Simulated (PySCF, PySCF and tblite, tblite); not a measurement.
# C6H9NO: conformers and averaged spectra, part 2 of 3

PySCF and tblite. Atoms count from 0.

## (9) Shieldings, conformer 2: PBE0/pcSseg-1

What the job is given:

```
{"job": {"xc": "PBE0", "basis": "pcSseg-1", "kind": "nmr", "pop": false}, "charge": 0, "multiplicity": 1}
N     -2.090626    -0.072611     2.342475
C     -1.695868     0.117001     1.271151
C     -1.198530     0.339448    -0.086447
C     -0.527509    -0.928767    -0.640937
C      0.795561    -1.174780     0.073540
C      1.654912     0.079381     0.038002
O      0.979169     1.191848     0.571366
C     -0.190258     1.499956    -0.119426
H     -2.067894     0.609416    -0.709538
H     -0.348891    -0.767183    -1.717989
H     -1.201912    -1.793357    -0.551432
H      0.605500    -1.451322     1.124102
H      1.337664    -2.013739    -0.390662
H      1.963470     0.293199    -1.007823
H      2.569238    -0.046070     0.635275
H     -0.615178     2.401974     0.343461
H      0.024156     1.727635    -1.185030
```

What it wrote:

```text
coarse grid: 14248 points
cycle   1  E = -363.3926312650  dE =  1.105e+00  |g| = 6.515e-01  |ddm| = 3.669e+00
cycle   2  E = -363.1963909794  dE =  1.962e-01  |g| = 1.181e+00  |ddm| = 1.607e+00
cycle   3  E = -363.4741370060  dE = -2.777e-01  |g| = 2.019e-01  |ddm| = 1.083e+00
cycle   4  E = -363.4816472202  dE = -7.510e-03  |g| = 8.548e-02  |ddm| = 1.894e-01
cycle   5  E = -363.4830439563  dE = -1.397e-03  |g| = 1.631e-02  |ddm| = 6.913e-02
cycle   6  E = -363.4830958447  dE = -5.189e-05  |g| = 5.482e-03  |ddm| = 1.694e-02
cycle   7  E = -363.4831022778  dE = -6.433e-06  |g| = 7.345e-04  |ddm| = 4.937e-03
final grid: 137800 points
cycle   8  E = -363.5427517041  dE = -3.536e-05  |g| = 1.201e-02  |ddm| = 3.199e-02
cycle   9  E = -363.5427241611  dE =  2.754e-05  |g| = 1.728e-02  |ddm| = 1.988e-02
cycle  10  E = -363.5427799482  dE = -5.579e-05  |g| = 1.290e-03  |ddm| = 1.221e-02
cycle  11  E = -363.5427802874  dE = -3.393e-07  |g| = 3.568e-04  |ddm| = 1.486e-03
cycle  12  E = -363.5427803040  dE = -1.657e-08  |g| = 2.148e-04  |ddm| = 3.605e-04
cycle  13  E = -363.5427803132  dE = -9.231e-09  |g| = 6.164e-05  |ddm| = 1.748e-04
cycle  14  E = -363.5427803140  dE = -7.875e-10  |g| = 9.827e-06  |ddm| = 5.827e-05
converged SCF energy = -363.5427803140

GIAO shielding tensors (ppm)
atom      isotropic    diamagn.    paramagn.     s11        s22        s33       span
  0 N      -39.702     339.866    -379.568   -216.836   -202.475    300.204    517.040
  1 C       58.097     260.202    -202.104    -63.744    -53.672    291.707    355.451
  2 C      156.311     250.623     -94.312    144.784    152.495    171.654     26.870
  3 C      155.228     246.328     -91.100    147.245    154.638    163.800     16.555
  4 C      160.344     248.317     -87.973    148.649    164.800    167.583     18.934
  5 C      115.117     243.934    -128.817     90.782    101.418    153.152     62.370
  6 O      291.914     394.662    -102.748    237.626    304.126    333.991     96.365
  7 C      113.884     243.010    -129.126     91.475    104.857    145.321     53.846
  8 H       29.248      29.324      -0.076     24.712     27.663     35.370     10.658
  9 H       29.831      30.604      -0.772     26.346     27.582     35.566      9.221
 10 H       29.363      29.790      -0.427     25.188     27.205     35.696     10.507
 11 H       29.147      30.519      -1.371     25.716     27.681     34.044      8.328
 12 H       30.198      29.454       0.744     25.974     27.406     37.214     11.240
 13 H       28.127      29.171      -1.044     23.208     27.644     33.529     10.321
 14 H       27.292      28.141      -0.849     22.925     26.169     32.783      9.858
 15 H       27.237      28.223      -0.986     23.203     26.191     32.316      9.112
 16 H       28.085      29.350      -1.265     23.632     27.309     33.312      9.680
```

It took 18 s on 1 thread of Arm Neoverse V2, shared host; peak memory 1 GiB.

In short: HOMO -7.78 eV, LUMO 0.60 eV; dipole 4.73 D.

## (10) Single-point energy, conformer 2: PBE0/def2-TZVP

Changed since step 9:

```diff
@@ -1,2 +1,2 @@
-{"job": {"xc": "PBE0", "basis": "pcSseg-1", "kind": "nmr", "pop": false}, "charge": 0, "multiplicity": 1}
+{"job": {"xc": "PBE0", "basis": "def2-TZVP", "kind": "sp"}, "charge": 0, "multiplicity": 1}
 N     -2.090626    -0.072611     2.342475
```

What it wrote:

```text
coarse grid: 14248 points
cycle   1  E = -363.6365291463  dE =  1.094e+00  |g| = 6.737e-01  |ddm| = 3.136e+00
cycle   2  E = -363.4248860993  dE =  2.116e-01  |g| = 1.228e+00  |ddm| = 2.279e+00
cycle   3  E = -363.7226181845  dE = -2.977e-01  |g| = 2.037e-01  |ddm| = 1.677e+00
cycle   4  E = -363.7297581477  dE = -7.140e-03  |g| = 9.880e-02  |ddm| = 2.146e-01
cycle   5  E = -363.7316405205  dE = -1.882e-03  |g| = 2.019e-02  |ddm| = 1.054e-01
cycle   6  E = -363.7317187007  dE = -7.818e-05  |g| = 6.051e-03  |ddm| = 2.284e-02
cycle   7  E = -363.7317264468  dE = -7.746e-06  |g| = 8.873e-04  |ddm| = 6.691e-03
final grid: 137800 points
cycle   8  E = -363.7173364422  dE = -8.475e-05  |g| = 1.194e-02  |ddm| = 1.115e-01
cycle   9  E = -363.7173092381  dE =  2.720e-05  |g| = 1.711e-02  |ddm| = 2.148e-02
cycle  10  E = -363.7173636509  dE = -5.441e-05  |g| = 1.447e-03  |ddm| = 1.195e-02
cycle  11  E = -363.7173640389  dE = -3.881e-07  |g| = 4.502e-04  |ddm| = 2.118e-03
cycle  12  E = -363.7173640745  dE = -3.558e-08  |g| = 1.986e-04  |ddm| = 6.450e-04
cycle  13  E = -363.7173640806  dE = -6.108e-09  |g| = 1.086e-04  |ddm| = 2.018e-04
cycle  14  E = -363.7173640831  dE = -2.468e-09  |g| = 1.133e-05  |ddm| = 1.147e-04
cycle  15  E = -363.7173640831  dE = -2.797e-11  |g| = 2.839e-06  |ddm| = 2.001e-05
converged SCF energy = -363.7173640831
```

It took 22 s on 1 thread of Arm Neoverse V2, shared host; peak memory 1.1 GiB.

In short: HOMO -7.78 eV, LUMO 0.50 eV; dipole 4.74 D.

## (11) Shieldings, conformer 3: PBE0/pcSseg-1

What the job is given:

```
{"job": {"xc": "PBE0", "basis": "pcSseg-1", "kind": "nmr", "pop": false}, "charge": 0, "multiplicity": 1}
N      2.772323    -1.638461    -0.671196
C      2.034912    -0.976886    -0.072094
C      1.081653    -0.135452     0.643886
C     -0.265102    -0.858471     0.858565
C     -1.145330    -0.664011    -0.366690
C     -1.440143     0.832045    -0.541853
O     -0.464803     1.638727     0.083089
C      0.830931     1.182057    -0.144397
H      1.525724     0.098921     1.624715
H     -0.752892    -0.418739     1.741641
H     -0.095694    -1.922834     1.074043
H     -0.627883    -1.072227    -1.250996
H     -2.085759    -1.226877    -0.272046
H     -2.394099     1.101449    -0.064342
H     -1.518791     1.092836    -1.616005
H      1.013064     1.013059    -1.224063
H      1.524889     1.966895     0.187835
```

What it wrote:

```text
coarse grid: 14248 points
cycle   1  E = -363.3890138561  dE =  1.083e+00  |g| = 6.440e-01  |ddm| = 3.673e+00
cycle   2  E = -363.1980785654  dE =  1.909e-01  |g| = 1.170e+00  |ddm| = 1.607e+00
cycle   3  E = -363.4667902024  dE = -2.687e-01  |g| = 1.998e-01  |ddm| = 1.095e+00
cycle   4  E = -363.4741884502  dE = -7.398e-03  |g| = 8.231e-02  |ddm| = 1.793e-01
cycle   5  E = -363.4754947878  dE = -1.306e-03  |g| = 1.557e-02  |ddm| = 6.861e-02
cycle   6  E = -363.4755434826  dE = -4.869e-05  |g| = 5.094e-03  |ddm| = 1.804e-02
cycle   7  E = -363.4755490355  dE = -5.553e-06  |g| = 8.483e-04  |ddm| = 4.754e-03
final grid: 137800 points
cycle   8  E = -363.5351101349  dE = -3.373e-05  |g| = 1.134e-02  |ddm| = 3.022e-02
cycle   9  E = -363.5350859512  dE =  2.418e-05  |g| = 1.619e-02  |ddm| = 2.025e-02
cycle  10  E = -363.5351360235  dE = -5.007e-05  |g| = 1.237e-03  |ddm| = 1.231e-02
cycle  11  E = -363.5351363171  dE = -2.936e-07  |g| = 3.674e-04  |ddm| = 1.402e-03
cycle  12  E = -363.5351363352  dE = -1.807e-08  |g| = 2.134e-04  |ddm| = 3.501e-04
cycle  13  E = -363.5351363444  dE = -9.205e-09  |g| = 5.884e-05  |ddm| = 1.714e-04
cycle  14  E = -363.5351363452  dE = -7.362e-10  |g| = 8.693e-06  |ddm| = 5.761e-05
converged SCF energy = -363.5351363452

GIAO shielding tensors (ppm)
atom      isotropic    diamagn.    paramagn.     s11        s22        s33       span
  0 N      -38.552     339.573    -378.125   -214.677   -197.742    296.763    511.439
  1 C       57.772     260.553    -202.781    -64.119    -56.143    293.578    357.697
  2 C      158.852     250.727     -91.875    146.698    159.751    170.108     23.410
  3 C      161.519     246.271     -84.752    155.472    159.800    169.286     13.813
  4 C      164.740     249.662     -84.922    158.650    164.564    171.007     12.358
  5 C      118.687     242.221    -123.534     93.935    101.731    160.395     66.460
  6 O      316.251     394.767     -78.516    265.869    324.325    358.559     92.690
  7 C      118.638     243.601    -124.963     92.979    105.580    157.355     64.376
  8 H       28.617      29.233      -0.616     24.813     26.536     34.502      9.690
  9 H       29.537      30.383      -0.845     25.695     26.794     36.124     10.429
 10 H       29.636      29.936      -0.300     25.169     27.882     35.856     10.687
 11 H       29.557      31.288      -1.731     26.289     27.729     34.652      8.363
 12 H       29.924      29.690       0.234     25.664     27.176     36.933     11.269
 13 H       27.528      28.358      -0.830     22.429     26.441     33.713     11.284
 14 H       27.565      28.338      -0.773     22.613     26.868     33.214     10.601
 15 H       28.141      29.687      -1.546     23.683     28.182     32.558      8.875
 16 H       27.335      28.139      -0.804     22.752     26.816     32.437      9.684
```

Run time: 17 s. Hardware: 1 thread of Arm Neoverse V2, shared host; peak memory 1 GiB.

In short: HOMO -7.76 eV, LUMO 0.51 eV; dipole 3.22 D.

## (12) Single-point energy, conformer 3: PBE0/def2-TZVP

Changed since step 11:

```diff
@@ -1,2 +1,2 @@
-{"job": {"xc": "PBE0", "basis": "pcSseg-1", "kind": "nmr", "pop": false}, "charge": 0, "multiplicity": 1}
+{"job": {"xc": "PBE0", "basis": "def2-TZVP", "kind": "sp"}, "charge": 0, "multiplicity": 1}
 N      2.772323    -1.638461    -0.671196
```

What it wrote:

```text
coarse grid: 14248 points
cycle   1  E = -363.6334635141  dE =  1.071e+00  |g| = 6.659e-01  |ddm| = 3.140e+00
cycle   2  E = -363.4283458442  dE =  2.051e-01  |g| = 1.215e+00  |ddm| = 2.418e+00
cycle   3  E = -363.7155805425  dE = -2.872e-01  |g| = 2.026e-01  |ddm| = 1.753e+00
cycle   4  E = -363.7227691480  dE = -7.189e-03  |g| = 9.449e-02  |ddm| = 2.108e-01
cycle   5  E = -363.7244923365  dE = -1.723e-03  |g| = 1.972e-02  |ddm| = 1.035e-01
cycle   6  E = -363.7245701002  dE = -7.776e-05  |g| = 5.526e-03  |ddm| = 2.522e-02
cycle   7  E = -363.7245765202  dE = -6.420e-06  |g| = 1.038e-03  |ddm| = 5.229e-03
final grid: 137800 points
cycle   8  E = -363.7101559438  dE = -8.308e-05  |g| = 1.149e-02  |ddm| = 1.099e-01
cycle   9  E = -363.7101310899  dE =  2.485e-05  |g| = 1.629e-02  |ddm| = 2.002e-02
cycle  10  E = -363.7101817579  dE = -5.067e-05  |g| = 1.406e-03  |ddm| = 1.160e-02
cycle  11  E = -363.7101820904  dE = -3.325e-07  |g| = 5.306e-04  |ddm| = 2.297e-03
cycle  12  E = -363.7101821346  dE = -4.421e-08  |g| = 2.593e-04  |ddm| = 6.013e-04
cycle  13  E = -363.7101821475  dE = -1.281e-08  |g| = 9.321e-05  |ddm| = 2.407e-04
cycle  14  E = -363.7101821493  dE = -1.844e-09  |g| = 1.048e-05  |ddm| = 1.085e-04
cycle  15  E = -363.7101821493  dE = -2.285e-11  |g| = 2.473e-06  |ddm| = 1.549e-05
converged SCF energy = -363.7101821493
```

It took 22 s on 1 thread of Arm Neoverse V2, shared host; peak memory 1.1 GiB.

This run: HOMO -7.76 eV, LUMO 0.40 eV; dipole 3.33 D.

## (13) Couplings, conformer 1: B3LYP/pcSseg-1+pcJ-1

What the job is given:

```
{"job": {"xc": "B3LYP", "basis": {"default": "pcSseg-1", "H": "pcJ-1"}, "nuclei": ["H", "F", "P", "Si", "B"], "kind": "j"}, "charge": 0, "multiplicity": 1}
N      3.526908     0.545117    -0.410606
C      2.428905     0.457547    -0.054428
C      1.035950     0.348836     0.360745
C      0.471880    -1.059298     0.117687
C     -1.012385    -1.083389     0.461370
C     -1.740495     0.046113    -0.248655
O     -1.165806     1.294726     0.051479
C      0.162865     1.392786    -0.358745
H      0.991396     0.571389     1.441415
H      1.033513    -1.801525     0.704705
H      0.617004    -1.316604    -0.945788
H     -1.456534    -2.052541     0.184188
H     -1.146137    -0.963491     1.549485
H     -2.793528     0.102165     0.062719
H     -1.722768    -0.124378    -1.345594
H      0.256011     1.244136    -1.454703
H      0.506223     2.410440    -0.125182
```

What it wrote:

```text
coarse grid: 14248 points
cycle   1  E = -363.8082672917  dE =  1.029e+00  |g| = 7.146e-01  |ddm| = 3.390e+00
cycle   2  E = -363.5423097538  dE =  2.660e-01  |g| = 1.352e+00  |ddm| = 1.994e+00
cycle   3  E = -363.9000779230  dE = -3.578e-01  |g| = 2.434e-01  |ddm| = 1.417e+00
cycle   4  E = -363.9112391658  dE = -1.116e-02  |g| = 1.010e-01  |ddm| = 2.229e-01
cycle   5  E = -363.9132186299  dE = -1.979e-03  |g| = 2.245e-02  |ddm| = 9.431e-02
cycle   6  E = -363.9133185282  dE = -9.990e-05  |g| = 6.951e-03  |ddm| = 2.351e-02
cycle   7  E = -363.9133287731  dE = -1.024e-05  |g| = 1.334e-03  |ddm| = 6.546e-03
cycle   8  E = -363.9133291859  dE = -4.128e-07  |g| = 2.157e-04  |ddm| = 1.390e-03
final grid: 137800 points
cycle   9  E = -363.9896328112  dE = -5.546e-05  |g| = 6.361e-03  |ddm| = 3.180e-02
cycle  10  E = -363.9896253246  dE =  7.487e-06  |g| = 8.850e-03  |ddm| = 1.099e-02
cycle  11  E = -363.9896416293  dE = -1.630e-05  |g| = 1.265e-03  |ddm| = 6.779e-03
cycle  12  E = -363.9896418717  dE = -2.424e-07  |g| = 6.031e-04  |ddm| = 1.457e-03
cycle  13  E = -363.9896419368  dE = -6.511e-08  |g| = 2.184e-04  |ddm| = 5.039e-04
cycle  14  E = -363.9896419463  dE = -9.448e-09  |g| = 6.710e-05  |ddm| = 2.025e-04
cycle  15  E = -363.9896419472  dE = -9.247e-10  |g| = 1.019e-05  |ddm| = 6.971e-05
converged SCF energy = -363.9896419472

Indirect spin-spin couplings (Hz)
  i      j    bonds     total        FC       PSO       DSO        SD
  8 H    9 H    3      4.342     4.327    -0.054     0.070         -
  8 H   10 H    3     13.553    13.881     2.179    -2.507         -
  8 H   11 H    4     -0.645    -0.447     1.257    -1.454         -
  8 H   14 H    5     -0.315    -0.051     1.315    -1.579         -
  8 H   15 H    3     11.592    11.947     2.154    -2.509         -
  8 H   16 H    3      5.041     4.997    -0.118     0.162         -
  9 H   10 H    2    -14.898   -14.914     1.752    -1.736         -
  9 H   11 H    3      3.106     3.208     0.333    -0.436         -
  9 H   12 H    3      4.488     4.516     0.026    -0.053         -
  9 H   13 H    4      1.637     1.859     1.488    -1.709         -
  9 H   14 H    4     -0.721    -0.509     1.277    -1.489         -
  9 H   15 H    4     -0.700    -0.494     1.277    -1.483         -
  9 H   16 H    4      2.007     2.235     1.529    -1.757         -
 10 H   11 H    3      4.608     4.625     0.010    -0.027         -
 10 H   12 H    3     14.445    14.809     2.200    -2.564         -
 10 H   13 H    4     -0.582    -0.334     1.275    -1.524         -
 10 H   16 H    4     -0.557    -0.318     1.275    -1.514         -
 11 H   12 H    2    -15.174   -15.168     1.918    -1.923         -
 11 H   13 H    3      1.722     1.806     0.336    -0.419         -
 11 H   14 H    3      2.508     2.512     0.056    -0.059         -
 11 H   15 H    5     -0.232    -0.046     0.858    -1.044         -
 11 H   16 H    5      0.548     0.840     1.551    -1.843         -
 12 H   13 H    3      5.234     5.261     0.021    -0.048         -
 12 H   14 H    3     13.229    13.640     2.220    -2.631         -
 12 H   15 H    5     -0.321    -0.045     1.342    -1.618         -
 13 H   14 H    2    -13.223   -13.113     1.715    -1.825         -
 13 H   15 H    4     -0.687    -0.388     1.416    -1.715         -
 14 H   15 H    4      0.254    -0.020    -1.613     1.887         -
 14 H   16 H    4     -0.758    -0.462     1.415    -1.710         -
 15 H   16 H    2    -12.926   -12.867     1.597    -1.655         -
```

Run time: 29 s. Hardware: 1 thread of Arm Neoverse V2, shared host; peak memory 1 GiB.

This run: HOMO -7.59 eV, LUMO 0.48 eV; dipole 3.85 D.

## (14) Couplings, conformer 2: B3LYP/pcSseg-1+pcJ-1

What the job is given:

```
{"job": {"xc": "B3LYP", "basis": {"default": "pcSseg-1", "H": "pcJ-1"}, "nuclei": ["H", "F", "P", "Si", "B"], "kind": "j"}, "charge": 0, "multiplicity": 1}
N     -2.090626    -0.072611     2.342475
C     -1.695868     0.117001     1.271151
C     -1.198530     0.339448    -0.086447
C     -0.527509    -0.928767    -0.640937
C      0.795561    -1.174780     0.073540
C      1.654912     0.079381     0.038002
O      0.979169     1.191848     0.571366
C     -0.190258     1.499956    -0.119426
H     -2.067894     0.609416    -0.709538
H     -0.348891    -0.767183    -1.717989
H     -1.201912    -1.793357    -0.551432
H      0.605500    -1.451322     1.124102
H      1.337664    -2.013739    -0.390662
H      1.963470     0.293199    -1.007823
H      2.569238    -0.046070     0.635275
H     -0.615178     2.401974     0.343461
H      0.024156     1.727635    -1.185030
```

What it wrote:

```text
coarse grid: 14248 points
cycle   1  E = -363.8024988801  dE =  1.035e+00  |g| = 7.229e-01  |ddm| = 3.352e+00
cycle   2  E = -363.5282362994  dE =  2.743e-01  |g| = 1.364e+00  |ddm| = 1.979e+00
cycle   3  E = -363.8983105313  dE = -3.701e-01  |g| = 2.441e-01  |ddm| = 1.399e+00
cycle   4  E = -363.9094075378  dE = -1.110e-02  |g| = 1.050e-01  |ddm| = 2.271e-01
cycle   5  E = -363.9115206194  dE = -2.113e-03  |g| = 2.333e-02  |ddm| = 9.192e-02
cycle   6  E = -363.9116247024  dE = -1.041e-04  |g| = 7.703e-03  |ddm| = 2.342e-02
cycle   7  E = -363.9116373283  dE = -1.263e-05  |g| = 1.025e-03  |ddm| = 6.942e-03
cycle   8  E = -363.9116375661  dE = -2.378e-07  |g| = 2.583e-04  |ddm| = 1.266e-03
final grid: 137800 points
cycle   9  E = -363.9881789258  dE = -4.856e-05  |g| = 6.792e-03  |ddm| = 2.709e-02
cycle  10  E = -363.9881694909  dE =  9.435e-06  |g| = 9.786e-03  |ddm| = 1.163e-02
cycle  11  E = -363.9881885428  dE = -1.905e-05  |g| = 1.160e-03  |ddm| = 7.190e-03
cycle  12  E = -363.9881887598  dE = -2.169e-07  |g| = 5.307e-04  |ddm| = 1.363e-03
cycle  13  E = -363.9881888055  dE = -4.569e-08  |g| = 2.431e-04  |ddm| = 4.539e-04
cycle  14  E = -363.9881888177  dE = -1.218e-08  |g| = 6.074e-05  |ddm| = 2.179e-04
cycle  15  E = -363.9881888184  dE = -7.390e-10  |g| = 9.845e-06  |ddm| = 6.225e-05
converged SCF energy = -363.9881888184

Indirect spin-spin couplings (Hz)
  i      j    bonds     total        FC       PSO       DSO        SD
  8 H    9 H    3      5.202     5.142    -0.227     0.288         -
  8 H   10 H    3      2.861     2.921     0.239    -0.299         -
  8 H   11 H    4     -0.831    -0.600     1.378    -1.609         -
  8 H   12 H    4      0.953     1.158     1.462    -1.668         -
  8 H   13 H    5     -0.210    -0.041     0.822    -0.990         -
  8 H   14 H    5      0.518     0.811     1.558    -1.851         -
  8 H   15 H    3      1.787     1.801     0.176    -0.190         -
  8 H   16 H    3      2.884     2.792    -0.244     0.336         -
  9 H   10 H    2    -14.769   -14.765     1.813    -1.818         -
  9 H   11 H    3     14.712    15.074     2.186    -2.549         -
  9 H   12 H    3      4.312     4.342     0.054    -0.083         -
  9 H   14 H    4     -0.577    -0.321     1.291    -1.546         -
  9 H   15 H    4     -0.282    -0.050     1.255    -1.487         -
 10 H   11 H    3      4.356     4.370    -0.029     0.015         -
 10 H   12 H    3      3.141     3.235     0.301    -0.395         -
 10 H   13 H    4     -0.725    -0.516     1.263    -1.472         -
 10 H   14 H    4      1.690     1.911     1.490    -1.711         -
 10 H   15 H    4      2.279     2.512     1.551    -1.785         -
 10 H   16 H    4     -0.479    -0.282     1.252    -1.448         -
 11 H   12 H    2    -15.437   -15.452     1.844    -1.830         -
 11 H   13 H    3     13.310    13.705     2.171    -2.566         -
 11 H   14 H    3      5.277     5.288    -0.052     0.041         -
 11 H   16 H    5     -0.332    -0.053     1.336    -1.615         -
 12 H   13 H    3      2.620     2.618     0.022    -0.019         -
 12 H   14 H    3      1.731     1.812     0.313    -0.394         -
 12 H   15 H    5      0.629     0.925     1.563    -1.859         -
 12 H   16 H    5     -0.250    -0.060     0.864    -1.053         -
 13 H   14 H    2    -13.151   -13.043     1.693    -1.800         -
 13 H   15 H    4     -0.786    -0.493     1.415    -1.708         -
 13 H   16 H    4      0.343     0.087    -1.559     1.816         -
 14 H   16 H    4     -0.727    -0.421     1.446    -1.752         -
 15 H   16 H    2    -12.929   -12.845     1.646    -1.729         -
```

It took 29 s on 1 thread of Arm Neoverse V2, shared host; peak memory 1 GiB.

In short: HOMO -7.52 eV, LUMO 0.31 eV; dipole 4.69 D.

[end of part 2 of 3]
